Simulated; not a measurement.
## C2H4F2Ge, SMILES FC=[CH][GeH2][F]: a rigid torsion scan, step by step

Computed with an electronic-structure code, Python API.

At the Python prompt:
```pycon
>>> import dft
>>> from ase import Atoms
>>> atoms = Atoms(['F', 'C', 'C', 'Ge', 'F', 'H', 'H', 'H', 'H'], positions=[
...     [0.5355, 1.8377, 0.7149],
...     [1.2672, 0.8545, 0.275],
...     [0.7037, -0.2939, -0.1452],
...     [-1.0947, -0.5639, -0.1414],
...     [-1.9281, 0.5979, -1.21],
...     [2.3484, 1.0, 0.2669],
...     [1.4101, -1.0973, -0.4631],
...     [-1.4397, -1.9865, -0.6588],
...     [-1.7139, -0.3946, 1.3447],
... ])
>>> # start the scan from a relaxed geometry
>>> first = (
...     dft.Crystal.molecule_from_ase(atoms).calculation()
...     .basis(gaussian='def2-SVP')
...     .functional('B3LYP')
...     .relax(force_tolerance=0.02, max_steps=80)
... )
>>> atoms.positions = first.run(threads=1, pin='off').report['positions_ang']
>>> start = atoms.get_dihedral(3, 2, 1, 0)
>>> energies = {}
>>> for turn in range(0, 360, 40):
...     turned = atoms.copy()
...     turned.set_dihedral(3, 2, 1, 0, start + turn, indices=[0, 1, 5])
...     model = (
...         dft.Crystal.molecule_from_ase(turned).calculation()
...         .basis(gaussian='def2-SVP')
...         .functional('B3LYP')
...     )
...     energies[round((start + turn) % 360)] = model.run(threads=1, pin='off').report['free_energy_ev']
...
>>> floor = min(energies.values())
>>> print('dihedral Ge3-C2-C1-F0 (deg)   E - E(min) (kJ/mol)')
dihedral Ge3-C2-C1-F0 (deg)   E - E(min) (kJ/mol)
>>> for angle, e in sorted(energies.items()):
...     print(f'{angle:8d} {96.485332 * (e - floor):14.3f}  ' + '#' * int(30 * (e - floor) / max(max(energies.values()) - floor, 1e-9)))
...
      40         70.562  ########
      80        255.305  #############################
     120        158.705  ##################
     160         20.518  ##
     200         19.347  ##
     240        155.892  #################
     280        261.405  ##############################
     320         72.860  ########
     360          0.000
```

The scan is rigid and the energies are electronic, in a modest basis. With rigid groups the curve can differ much from the relaxed path, the start wasn't checked as a minimum of this torsion, and equivalent turns needn't return to the same energy. b3lyp holds the VWN-RPA fit, as in Gaussian; the form of ORCA and Turbomole is b3lyp5. Hardware and time: 2.1 min on 1 thread of Arm Neoverse V1, on a shared host, peak memory 0.33 GiB.
